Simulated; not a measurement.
# Ga3AsN2: what a guessed cell relaxes into, part 3 of 4

Where does this trial cell of Ga3AsN2 go when cell and atoms are let free?

DFT PBE, scalar-relativistic, plane waves, PAW.

**4. Relaxation on the finer mesh**

The end of the coarse run is made exact in the group found at a tolerance of 0.06 Å and reduced to its primitive cell.

Input file input.yaml:

```yaml
crystal:
  lattice:
    - [-1.7089190346, 1.7089190346, 6.9600822075]
    - [1.7089190346, -1.7089190346, 6.9600822075]
    - [1.7089190346, 1.7089190346, -6.9600822075]
  atoms:
    - { symbol: Ga, position: [0.8158247205, 0.8158247205, 0.0] }
    - { symbol: Ga, position: [0.5, 0.5, 0.0] }
    - { symbol: Ga, position: [0.1841752795, 0.1841752795, 0.0] }
    - { symbol: As, position: [0.0, 0.0, 0.0] }
    - { symbol: "N", position: [0.6754680731, 0.6754680731, 0.0] }
    - { symbol: "N", position: [0.3245319269, 0.3245319269, 0.0] }
basis:
  ecutwfc: 420
kpoints:
  mp_grid: { grid: [16, 16, 16] }
hamiltonian:
  xc: pbe
scf:
  occupations: { method: gaussian, width: 0.1 }
output:
  forces: true
  stress: true
  eigenvalues: true
relax:
  adjacent_minimum: "off"
  f_tol: 0.01
  max_steps: 80
  cell: { stress_tol: 0.05 }
```

Command:

```bash
> dft run input.yaml --threads 1 --pin off --max-ram 2560MiB --backend cpu --events-out ev --progress --plain --runs-dir out
```

Standard output:

```text
Warning: RAYON_NUM_THREADS=1 ignored (pool sized by the plan → 1); use --threads N
basis.fft_grid_basis auto: the FFT boxes are laid along the combinations [[1, 0, 1], [0, 1, 1], [0, 0, 1]] of the cell's own vectors, 3.418, 3.418 and 7.368 Å long. The dense box has 24×24×50 points. Along the cell's own vectors, as sized, it would have 50×50×50, 4.34 times as many. Of the 16 symmetry operations that the crystal satisfies within crystal.symmetry.tolerance (time reversal apart; of a slab, those that keep its plane) the dense box along the cell's own vectors carries 16, and the one as laid loses 12 of those. basis.fft_grid_basis: typed keeps the cell's own vectors: state it where this run's energies or levels are differenced outside the engine with another run's, or held beside a run that keeps those vectors.
Engine: dft, x86_64-unknown-linux-gnu
Pseudopotentials: kind: paw
Pseudopotential: Ga, paw, valence charge 13, recommended cutoff 420 eV (normal), Ga.paw
Pseudopotential: As, paw, valence charge 15, recommended cutoff 420 eV (normal), As.paw
Pseudopotential: N, paw, valence charge 5, recommended cutoff 420 eV (normal), N.paw
Functional definition: PBE
  parameter kappa = 0.804
  parameter beta = 0.06672455060314922
  exchange = pbe_x(kappa = kappa, mu = beta*pi^2/3)
  correlation = pbe_c(beta = beta)
Crystal: 6 atoms, lattice volume = 81.305 Å³
Basis set: ecut = 420 eV, 1607 PW (Γ), FFT grids on a1+a3, a2+a3, a3, exchange–correlation on 48×48×100 points (8 copies of the dense FFT grid, shifted against one another)
Bands: 39, of which v1, the nominal top of the filled ones, is band 32 counted from 1 (31 counted from 0)
Symmetry: 16 space group operations
Space group: I4/mmm (ITA 139), of the structure as read, at distance tolerance 4.3e-5 Å
k-points: 349 of 4096
Non-local potential: Ga, projectors of the file, l = 0: 2, l = 1: 2, l = 2: 3, l = 3: 1
Non-local potential: As, projectors of the file, l = 0: 2, l = 1: 2, l = 2: 3, l = 3: 1
Non-local potential: N, projectors of the file, l = 0: 2, l = 1: 2, l = 2: 1
PAW form: soft (Blöchl's): semilocal exchange-correlation on the pseudo side does not see the compensation charge
PAW one-centre angular grid: Ga, 590 points (default); XC on 64 Gauss nodes
PAW one-centre angular grid: As, 590 points (default); XC on 64 Gauss nodes
PAW one-centre angular grid: N, 110 points (default); XC on 64 Gauss nodes
Initial density: superposition of atomic densities (neutral atoms: chi_scale 0, normalization atom), corrected by the library's trained network
Initial wavefunctions: pseudopotential atomic-orbital guess
Functional: x = pbe(κ = 0.804, μ = 0.2195149727645171), c = pbe(β = 0.06672455060314922)
SCF iter   1: F=—  HF=-16970.759379 eV  |F-HF|=—  |Δ(HF+E_count)|=         —  Δρ=3.58e-3  dr2=1.22e-2  ethr=1.77e-3  ⟨swp⟩=5.4  Hψ=56113  notcnv=0  defer=25
preconditioner: auto → Kerker (q_TF=auto, 2.622 Å⁻¹)  [metal: Δε(μ)=0.012 eV  Ē_g=15.216 eV  σ=0.100 eV  W_gap=0.07  n_scr=24 (ndim 8)  ℏωp=30.3 eV  f_vac=0.000  D(μ)=1.73/eV (n_scr^D=12)]
SCF iter   2: F=—  HF=-16970.757980 eV  |F-HF|=—  |Δ(HF+E_count)|=   1.40e-3  Δρ=1.81e-3  dr2=3.36e-3  ethr=1.90e-5  ⟨swp⟩=1.1  Hψ=16470  notcnv=0  defer=45
SCF iter   3: F=—  HF=-16970.757793 eV  |F-HF|=—  |Δ(HF+E_count)|=   1.87e-4  Δρ=5.23e-4  dr2=2.20e-4  ethr=5.26e-6  ⟨swp⟩=2.0  Hψ=24089  notcnv=0  defer=45
SCF iter   4: F=—  HF=-16970.757575 eV  |F-HF|=—  |Δ(HF+E_count)|=   2.18e-4  Δρ=2.52e-4  dr2=6.61e-5  ethr=3.43e-7  ⟨swp⟩=2.0  Hψ=23796  notcnv=0  defer=45
SCF iter   5: F=—  HF=-16970.757591 eV  |F-HF|=—  |Δ(HF+E_count)|=   1.57e-5  Δρ=8.75e-5  dr2=7.37e-6  ethr=1.03e-7  ⟨swp⟩=2.1  Hψ=24178  notcnv=0  defer=45
SCF iter   6: F=—  HF=-16970.757579 eV  |F-HF|=—  |Δ(HF+E_count)|=   1.20e-5  Δρ=6.24e-5  dr2=3.04e-6  ethr=1.15e-8  ⟨swp⟩=2.2  Hψ=24175  notcnv=0  defer=45
SCF iter   7: F=—  HF=-16970.757578 eV  |F-HF|=—  |Δ(HF+E_count)|=   3.86e-7  Δρ=1.30e-5  dr2=2.96e-7  ethr=4.75e-9  ⟨swp⟩=2.0  Hψ=24123  notcnv=0  defer=45
SCF iter   8: F=-16970.757578 eV  HF=-16970.757578 eV  |F-HF|=8.92e-8  |Δ(HF+E_count)|=   8.12e-8  Δρ=6.46e-6  dr2=5.34e-8  ethr=1.56e-10  ⟨swp⟩=8.7  Hψ=59908  notcnv=0
SCF 1 converged in 8 iterations: F = -16970.757578 eV  dr2 = 5.34e-8
relax step   1: F+E_penalty+E_count = -16970.75757800 eV  Δ(F+E_penalty+E_count) = +0.000e0 eV  max|allowed force component| = 2.624e-2 eV/Å  Δτ_max = 0.0000 Å  P = -0.143 GPa  Ω = 81.305 Å³  (8 SCF iters, dr2 threshold 1.00e-7 eV, accepted)
Crystal: 6 atoms, lattice volume = 81.174 Å³
Initial density: handed on by an earlier stage of this run
Initial wavefunctions: those handed on with the density
iter 1 solved again at ethr=2.74e-7 eV; its pass at ethr=3.10e-3 eV (dr2=1.75e-4 eV) is discarded
SCF iter   1: F=—  HF=-16970.760268 eV  |F-HF|=—  |Δ(HF+E_count)|=         —  Δρ=5.95e-4  dr2=2.11e-4  ethr=2.74e-7  ⟨swp⟩=2.0  Hψ=59832  notcnv=0
preconditioner: auto → Kerker (q_TF=auto, 2.622 Å⁻¹)  [metal: Δε(μ)=0.003 eV  Ē_g=15.218 eV  σ=0.100 eV  W_gap=0.02  n_scr=24 (ndim 8)  ℏωp=30.3 eV  f_vac=0.000  D(μ)=1.81/eV (n_scr^D=12)]
SCF iter   2: F=—  HF=-16970.760236 eV  |F-HF|=—  |Δ(HF+E_count)|=   3.18e-5  Δρ=3.22e-4  dr2=7.21e-5  ethr=2.74e-7  ⟨swp⟩=1.0  Hψ=13611  notcnv=0
SCF iter   3: F=—  HF=-16970.760219 eV  |F-HF|=—  |Δ(HF+E_count)|=   1.71e-5  Δρ=5.00e-5  dr2=2.17e-6  ethr=1.13e-7  ⟨swp⟩=2.0  Hψ=21389  notcnv=0
SCF iter   4: F=—  HF=-16970.760219 eV  |F-HF|=—  |Δ(HF+E_count)|=   6.15e-8  Δρ=2.84e-5  dr2=4.62e-7  ethr=3.39e-9  ⟨swp⟩=2.0  Hψ=24794  notcnv=0
iter 5 did not close the SCF: its close was put off for the readings that it lacked (scf_convergence_deferred on its scf_iter line)
SCF iter   5: F=-16970.760219 eV  HF=-16970.760219 eV  |F-HF|=8.59e-10  |Δ(HF+E_count)|=   5.44e-7  Δρ=8.14e-6  dr2=4.68e-8  ethr=7.22e-10  ⟨swp⟩=2.1  Hψ=24676  notcnv=0
SCF iter   6: F=-16970.760219 eV  HF=-16970.760219 eV  |F-HF|=1.44e-8  |Δ(HF+E_count)|=   1.80e-8  Δρ=2.97e-6  dr2=7.67e-9  ethr=7.31e-11  ⟨swp⟩=2.2  Hψ=44219  notcnv=0
SCF 2 converged in 6 iterations: F = -16970.760219 eV  dr2 = 7.67e-9
relax step   2: F+E_penalty+E_count = -16970.76021857 eV  Δ(F+E_penalty+E_count) = -2.641e-3 eV  max|allowed force component| = 2.391e-2 eV/Å  Δτ_max = 0.0032 Å  P = +0.002 GPa  Ω = 81.174 Å³  energy of the carried Pulay correction = +2.246e-4 eV  (6 SCF iters, dr2 threshold 6.00e-7 eV, accepted)
Crystal: 6 atoms, lattice volume = 81.037 Å³
Basis set: ecut = 420 eV, 1599 PW (Γ), FFT grids on a1+a3, a2+a3, a3, exchange–correlation on 48×48×100 points (8 copies of the dense FFT grid, shifted against one another)
iter 1 solved again at ethr=8.71e-6 eV; its pass at ethr=3.10e-3 eV (dr2=5.57e-3 eV) is discarded
SCF iter   1: F=—  HF=-16970.763123 eV  |F-HF|=—  |Δ(HF+E_count)|=         —  Δρ=2.30e-3  dr2=5.89e-3  ethr=8.71e-6  ⟨swp⟩=2.0  Hψ=66566  notcnv=0
preconditioner: auto → Kerker (q_TF=auto, 2.623 Å⁻¹)  [metal: Δε(μ)=0.006 eV  Ē_g=15.226 eV  σ=0.100 eV  W_gap=0.04  n_scr=24 (ndim 8)  ℏωp=30.3 eV  f_vac=0.000  D(μ)=1.72/eV (n_scr^D=12)]
SCF iter   2: F=—  HF=-16970.762554 eV  |F-HF|=—  |Δ(HF+E_count)|=   5.69e-4  Δρ=1.28e-3  dr2=2.14e-3  ethr=8.71e-6  ⟨swp⟩=1.0  Hψ=13611  notcnv=0
SCF iter   3: F=—  HF=-16970.762252 eV  |F-HF|=—  |Δ(HF+E_count)|=   3.02e-4  Δρ=2.27e-4  dr2=1.14e-4  ethr=3.35e-6  ⟨swp⟩=2.0  Hψ=16130  notcnv=0
SCF iter   4: F=—  HF=-16970.762258 eV  |F-HF|=—  |Δ(HF+E_count)|=   6.06e-6  Δρ=1.18e-4  dr2=2.07e-5  ethr=1.78e-7  ⟨swp⟩=2.0  Hψ=24170  notcnv=0
SCF iter   5: F=—  HF=-16970.762248 eV  |F-HF|=—  |Δ(HF+E_count)|=   9.93e-6  Δρ=5.00e-5  dr2=4.65e-6  ethr=3.23e-8  ⟨swp⟩=2.0  Hψ=24629  notcnv=0
SCF iter   6: F=—  HF=-16970.762247 eV  |F-HF|=—  |Δ(HF+E_count)|=   4.23e-7  Δρ=2.27e-5  dr2=1.11e-6  ethr=7.26e-9  ⟨swp⟩=2.0  Hψ=19357  notcnv=0
SCF iter   7: F=-16970.762247 eV  HF=-16970.762247 eV  |F-HF|=8.16e-8  |Δ(HF+E_count)|=   2.06e-7  Δρ=8.57e-6  dr2=1.03e-7  ethr=9.37e-10  ⟨swp⟩=5.6  Hψ=58029  notcnv=0
SCF 3 converged in 7 iterations: F = -16970.762247 eV  dr2 = 1.03e-7
relax step   3: F+E_penalty+E_count = -16970.76224721 eV  Δ(F+E_penalty+E_count) = -2.029e-3 eV  max|allowed force component| = 6.748e-2 eV/Å  Δτ_max = 0.0172 Å  P = +0.313 GPa  Ω = 81.037 Å³  energy of the carried Pulay correction = +4.593e-4 eV  (7 SCF iters, dr2 threshold 6.00e-7 eV, accepted)
Crystal: 6 atoms, lattice volume = 81.402 Å³
Basis set: ecut = 420 eV, 1615 PW (Γ), FFT grids on a1+a3, a2+a3, a3, exchange–correlation on 48×48×100 points (8 copies of the dense FFT grid, shifted against one another)
iter 1 solved again at ethr=2.22e-6 eV; its pass at ethr=3.10e-3 eV (dr2=1.42e-3 eV) is discarded
SCF iter   1: F=—  HF=-16970.762349 eV  |F-HF|=—  |Δ(HF+E_count)|=         —  Δρ=1.32e-3  dr2=1.45e-3  ethr=2.22e-6  ⟨swp⟩=2.0  Hψ=60353  notcnv=0
preconditioner: auto → Kerker (q_TF=auto, 2.621 Å⁻¹)  [metal: Δε(μ)=0.007 eV  Ē_g=15.198 eV  σ=0.100 eV  W_gap=0.04  n_scr=24 (ndim 8)  ℏωp=30.2 eV  f_vac=0.000  D(μ)=1.87/eV (n_scr^D=12)]
SCF iter   2: F=—  HF=-16970.762176 eV  |F-HF|=—  |Δ(HF+E_count)|=   1.73e-4  Δρ=6.86e-4  dr2=4.13e-4  ethr=2.22e-6  ⟨swp⟩=1.0  Hψ=13611  notcnv=0
SCF iter   3: F=—  HF=-16970.762148 eV  |F-HF|=—  |Δ(HF+E_count)|=   2.81e-5  Δρ=1.06e-4  dr2=6.45e-6  ethr=6.46e-7  ⟨swp⟩=2.1  Hψ=16701  notcnv=0
SCF iter   4: F=—  HF=-16970.762148 eV  |F-HF|=—  |Δ(HF+E_count)|=   5.39e-7  Δρ=5.46e-5  dr2=1.91e-6  ethr=1.01e-8  ⟨swp⟩=2.0  Hψ=23056  notcnv=0
iter 5 did not close the SCF: its close was put off for the readings that it lacked (scf_convergence_deferred on its scf_iter line)
SCF iter   5: F=-16970.762146 eV  HF=-16970.762147 eV  |F-HF|=3.07e-7  |Δ(HF+E_count)|=   8.71e-7  Δρ=2.00e-5  dr2=4.51e-7  ethr=2.99e-9  ⟨swp⟩=2.0  Hψ=23025  notcnv=0
SCF iter   6: F=-16970.762147 eV  HF=-16970.762147 eV  |F-HF|=7.82e-8  |Δ(HF+E_count)|=   2.13e-8  Δρ=1.10e-5  dr2=9.16e-8  ethr=7.05e-10  ⟨swp⟩=3.1  Hψ=48849  notcnv=0
SCF 4 converged in 6 iterations: F = -16970.762147 eV  dr2 = 9.16e-8
relax step   4: F+E_penalty+E_count = -16970.76214659 eV  Δ(F+E_penalty+E_count) = +1.006e-4 eV  max|allowed force component| = 3.893e-2 eV/Å  Δτ_max = 0.0058 Å  P = -0.292 GPa  Ω = 81.402 Å³  energy of the carried Pulay correction = -1.654e-4 eV  (6 SCF iters, dr2 threshold 6.00e-7 eV, accepted)
Crystal: 6 atoms, lattice volume = 81.230 Å³
iter 1 solved again at ethr=2.05e-7 eV; its pass at ethr=3.10e-3 eV (dr2=1.31e-4 eV) is discarded
SCF iter   1: F=—  HF=-16970.762677 eV  |F-HF|=—  |Δ(HF+E_count)|=         —  Δρ=4.09e-4  dr2=1.33e-4  ethr=2.05e-7  ⟨swp⟩=2.0  Hψ=58008  notcnv=0
preconditioner: auto → Kerker (q_TF=auto, 2.622 Å⁻¹)  [metal: Δε(μ)=0.014 eV  Ē_g=15.212 eV  σ=0.100 eV  W_gap=0.08  n_scr=24 (ndim 8)  ℏωp=30.3 eV  f_vac=0.000  D(μ)=1.81/eV (n_scr^D=12)]
SCF iter   2: F=—  HF=-16970.762673 eV  |F-HF|=—  |Δ(HF+E_count)|=   4.15e-6  Δρ=2.11e-4  dr2=3.82e-5  ethr=2.05e-7  ⟨swp⟩=1.2  Hψ=13720  notcnv=0
SCF iter   3: F=—  HF=-16970.762666 eV  |F-HF|=—  |Δ(HF+E_count)|=   6.64e-6  Δρ=4.16e-5  dr2=2.03e-6  ethr=5.98e-8  ⟨swp⟩=2.1  Hψ=17812  notcnv=0
SCF iter   4: F=—  HF=-16970.762666 eV  |F-HF|=—  |Δ(HF+E_count)|=   6.21e-8  Δρ=2.14e-5  dr2=7.26e-7  ethr=3.17e-9  ⟨swp⟩=2.0  Hψ=23716  notcnv=0
iter 5 did not close the SCF: its close was put off for the readings that it lacked (scf_convergence_deferred on its scf_iter line)
SCF iter   5: F=-16970.762666 eV  HF=-16970.762666 eV  |F-HF|=1.06e-7  |Δ(HF+E_count)|=   2.17e-7  Δρ=1.21e-5  dr2=1.47e-7  ethr=1.13e-9  ⟨swp⟩=2.1  Hψ=22317  notcnv=0
SCF iter   6: F=-16970.762666 eV  HF=-16970.762666 eV  |F-HF|=5.46e-8  |Δ(HF+E_count)|=   1.74e-8  Δρ=5.78e-6  dr2=5.08e-8  ethr=2.29e-10  ⟨swp⟩=2.1  Hψ=50931  notcnv=0
SCF 5 converged in 6 iterations: F = -16970.762666 eV  dr2 = 5.08e-8
relax step   5: F+E_penalty+E_count = -16970.76266600 eV  Δ(F+E_penalty+E_count) = -5.194e-4 eV  max|allowed force component| = 7.614e-3 eV/Å  Δτ_max = 0.0014 Å  P = -0.002 GPa  Ω = 81.230 Å³  energy of the carried Pulay correction = +1.287e-4 eV  (6 SCF iters, dr2 threshold 2.26e-7 eV, accepted)
Initial wavefunctions: pseudopotential atomic-orbital guess (no wavefunctions were taken with the density)
iter 1 solved again at ethr=3.87e-8 eV; its pass at ethr=3.10e-3 eV (dr2=2.47e-5 eV) is discarded
SCF iter   1: F=—  HF=-16970.762258 eV  |F-HF|=—  |Δ(HF+E_count)|=         —  Δρ=2.44e-4  dr2=1.16e-6  ethr=3.87e-8  ⟨swp⟩=2.8  Hψ=85052  notcnv=0
preconditioner: auto → Kerker (q_TF=auto, 2.622 Å⁻¹)  [metal: Δε(μ)=0.002 eV  Ē_g=15.212 eV  σ=0.100 eV  W_gap=0.01  n_scr=24 (ndim 8)  ℏωp=30.3 eV  f_vac=0.000  D(μ)=1.81/eV (n_scr^D=12)]
SCF iter   2: F=—  HF=-16970.762522 eV  |F-HF|=—  |Δ(HF+E_count)|=   2.64e-4  Δρ=1.24e-4  dr2=3.05e-7  ethr=1.81e-9  ⟨swp⟩=1.0  Hψ=13627  notcnv=0
SCF iter   3: F=—  HF=-16970.762607 eV  |F-HF|=—  |Δ(HF+E_count)|=   8.54e-5  Δρ=4.63e-6  dr2=7.56e-9  ethr=4.76e-10  ⟨swp⟩=2.7  Hψ=24532  notcnv=0
SCF iter   4: F=—  HF=-16970.762607 eV  |F-HF|=—  |Δ(HF+E_count)|=   4.99e-8  Δρ=1.21e-6  dr2=1.19e-9  ethr=1.18e-11  ⟨swp⟩=2.0  Hψ=24659  notcnv=0
SCF iter   5: F=—  HF=-16970.762607 eV  |F-HF|=—  |Δ(HF+E_count)|=   1.76e-9  Δρ=4.15e-7  dr2=4.54e-10  ethr=1.86e-12  ⟨swp⟩=2.0  Hψ=24644  notcnv=0
SCF iter   6: F=—  HF=-16970.762607 eV  |F-HF|=—  |Δ(HF+E_count)|=  1.02e-10  Δρ=2.49e-7  dr2=1.38e-10  ethr=1.00e-12  ⟨swp⟩=2.2  Hψ=19584  notcnv=0
SCF iter   7: F=-16970.762607 eV  HF=-16970.762607 eV  |F-HF|=1.46e-11  |Δ(HF+E_count)|=    0.00e0  Δρ=1.12e-7  dr2=2.27e-11  ethr=1.00e-12  ⟨swp⟩=4.1  Hψ=48166  notcnv=0
SCF 6 converged in 7 iterations: F = -16970.762607 eV  dr2 = 2.27e-11
relax step   6: F+E_penalty+E_count = -16970.76260694 eV  Δ(F+E_penalty+E_count) = +5.906e-5 eV  max|allowed force component| = 7.515e-3 eV/Å  Δτ_max = 0.0000 Å  P = -0.005 GPa  Ω = 81.230 Å³  stress off target by 1.02e-2 GPa  SCF on the basis re-selected at this cell (its energy is not comparable with the rows above)  (7 SCF iters)
basis re-selected at this cell: Δ(F+E_penalty+E_count) = +5.906e-5 eV, ΔP = -0.002 GPa vs the last step (what re-selecting the basis moved, of the pressure what is left beyond the Pulay correction that the steps carried, after the strain that the cell walked since its last selection, with what the two solves' SCF thresholds leave and, on support functions, any second-order correction that the steps lacked; it is no measure of the basis error at this ecutwfc). This SCF's stress stands 1.02e-2 GPa from its target on what of the cell is left free (relax.cell.stress_tol is 5.00e-2 GPa) and its largest allowed force component is 7.51e-3 eV/Å (relax.f_tol is 1.00e-2 eV/Å): within both
SCF converged after 7 iterations
Free energy (F): -16970.762607 eV
Harris-Foulkes:  -16970.762607 eV  (|F-HF|=1.46e-11)
Internal energy: -16970.753553 eV  (E = F + TS)
E sigma→0 (E₀):  -16970.758080 eV
Entropy (-TS):   -0.009054 eV (-1.509 meV/atom)
Fermi energy:    10.752935 eV
--- Per-component energies (eV) ---
  E_band       = -236.441801
  E_kinetic    = 703.668241
  E_local      = -7085.191467  (includes V_loc(G=0)·N_el)
  E_nonlocal   = 702.448533
  E_hartree    = 3448.823791
  E_xc         = -404.063986
  E_vxc        = -402.978099  (∫ρ·V_xc dr)
  E_paw        = -8062.792446  (= ΣΔE_a)
  E_vpaw       = -1052.036263  (= ΣTr[D̂ρ^β])
  E_aug_tail   = -0.000269  (compensation charges beyond the density's cutoff)
  E_ewald      = -6273.645949
  E_smearing   = -0.009054  (= −TS)
  E_closure    = -0.000000  (closes the sum)
  Σ components = -16970.762607   (vs F -16970.762607, Δ=0.00e0)
--- Forces (eV/Å), atoms counted from 1 ---
  atom   1  Ga     0.00000000     0.00000000     0.00287484
  atom   2  Ga     0.00000000     0.00000000     0.00000000
  atom   3  Ga     0.00000000    -0.00000000    -0.00287484
  atom   4  As     0.00000000     0.00000000     0.00000000
  atom   5  N      0.00000000     0.00000000    -0.00751477
  atom   6  N      0.00000000     0.00000000     0.00751477
  max |Σ_I F_I| component: 3.47e-18 eV/Å
--- Stress (GPa, compression-positive) ---
       -0.010163       0.000000       0.000000
        0.000000      -0.010163       0.000000
        0.000000       0.000000       0.006561
  P = ⅓ Tr σ = -0.0046 GPa (-0.046 kbar)
--- Band table (eV; the first three rows and the last of 349) ---
  k-point 0: bands = ["-24.6468", "-24.6324", "-24.6004", "-24.5893", "-24.5893", "-4.5874", "-4.3796", "-4.3522", "-4.2006", "-4.1757", "-4.0585", "-4.0585", "-3.6734", "-3.5959", "-3.5853", "-3.5853", "-3.5767", "-3.5012", "-3.4804", "-3.4804", "-3.4364", "-1.9465", "-1.4673", "4.9725", "6.4315", "8.4123", "8.4123", "8.7871", "8.7871", "9.9907", "10.0766", "10.6742", "10.6742", "11.7939", "12.0492", "15.6271", "17.7582", "19.4588", "19.9866"]
  k-point 1: bands = ["-24.6469", "-24.6318", "-24.6001", "-24.5894", "-24.5894", "-4.5357", "-4.3642", "-4.3370", "-4.1963", "-4.1831", "-4.0608", "-4.0598", "-3.6695", "-3.6027", "-3.5895", "-3.5857", "-3.5757", "-3.5004", "-3.4846", "-3.4796", "-3.4142", "-1.8931", "-1.4594", "4.8572", "6.1712", "8.2779", "8.5413", "8.5819", "8.6418", "9.8361", "9.9106", "10.5804", "10.7710", "12.2584", "12.6879", "16.0590", "17.7646", "18.8873", "19.0469"]
  k-point 2: bands = ["-24.6472", "-24.6302", "-24.5994", "-24.5897", "-24.5896", "-4.4133", "-4.3272", "-4.2979", "-4.1966", "-4.1836", "-4.0667", "-4.0633", "-3.6588", "-3.6168", "-3.5996", "-3.5862", "-3.5724", "-3.4996", "-3.4968", "-3.4776", "-3.3309", "-1.7253", "-1.4369", "4.6232", "5.5869", "7.9191", "7.9308", "8.3789", "8.9864", "9.1729", "9.6826", "10.3529", "11.7556", "12.8537", "14.1461", "17.1720", "17.6489", "17.7126", "17.7957"]
  k-point 348: bands = ["-24.6468", "-24.6324", "-24.6004", "-24.5893", "-24.5893", "-4.5225", "-4.2548", "-4.2421", "-4.2007", "-4.1756", "-4.0589", "-4.0589", "-3.6730", "-3.5961", "-3.5883", "-3.5883", "-3.5770", "-3.5011", "-3.4765", "-3.4765", "-3.4435", "-3.1366", "-0.2740", "4.9232", "7.1476", "7.3402", "7.9931", "7.9931", "9.2692", "9.7764", "9.7764", "10.0951", "10.0951", "14.2267", "14.3514", "15.4982", "17.6003", "18.6183", "19.2673"]
--- Relaxed structure (5 steps of the walk, 5 accepted, 1 SCFs on fresh bases) ---
  F+E_penalty+E_count = -16970.76260694 eV   max|allowed force component| = 7.515e-3 eV/Å   (the final SCF, on the basis selected at the relaxed cell)
  cell:  # Å, volume = 81.2297 Å³
    - [-1.7179617994666878, 1.7179617994666878, 6.880626473375898]
    - [1.7179617994666878, -1.7179617994666878, 6.880626473375898]
    - [1.7179617994666878, 1.7179617994666878, -6.880626473375898]
  atoms:
    - { symbol: Ga, position: [0.8157851687341221, 0.8157851687341221, 1.2948858800830572e-34] }
    - { symbol: Ga, position: [0.49999999999999994, 0.49999999999999994, -2.6887434783565566e-35] }
    - { symbol: Ga, position: [0.18421483126587776, 0.18421483126587776, 8.527647045482059e-35] }
    - { symbol: As, position: [6.49059726213431e-21, 6.49059726213428e-21, -3.734612660311504e-35] }
    - { symbol: N, position: [0.6744719136520183, 0.6744719136520183, -1.6398416271042817e-35] }
    - { symbol: N, position: [0.32552808634798164, 0.32552808634798164, -5.322471134377564e-35] }
```

Run time: 7.3 min. Hardware: 1 thread of Intel Xeon at 2.70GHz, shared host; peak memory 1 GiB.

The steps of the relaxation:

| step | E - E(step 1) (eV/cell) | largest force component (eV/Å) | pressure (GPa) | volume (Å³) |
| --- | --- | --- | --- | --- |
| 1 | 0.0000 | 0.0262 | -0.14 | 81.31 |
| 2 | -0.0026 | 0.0239 | 0.00 | 81.17 |
| 3 | -0.0047 | 0.0675 | 0.31 | 81.04 |
| 4 | -0.0046 | 0.0389 | -0.29 | 81.40 |
| 5 | -0.0051 | 0.0076 | 0.00 | 81.23 |
| 6 | -0.0050 | 0.0075 | 0.00 | 81.23 |

Step 1 is the start. Step 6 repeats the geometry before it on a plane-wave basis chosen anew for that cell, so its energy need not be comparable with the rows above.

Lengths and angles in the start's conventional setting:

|  | before | after | change |
| --- | --- | --- | --- |
| a (Å) | 3.418 | 3.436 | +0.5 % |
| b (Å) | 3.418 | 3.436 | +0.5 % |
| c (Å) | 13.920 | 13.761 | -1.1 % |
| volume (Å³/atom) | 13.55 | 13.54 | -0.1 % |
| shortest distance (Å) | 1.954 | 1.945 | -0.5 % |
| space group (0.01 Å) | I4/mmm | I4/mmm | same |

Forces and stress were held to the start's 16 operations: a distortion of lower symmetry was not tested.

(Part 3 of 4 ends here.)
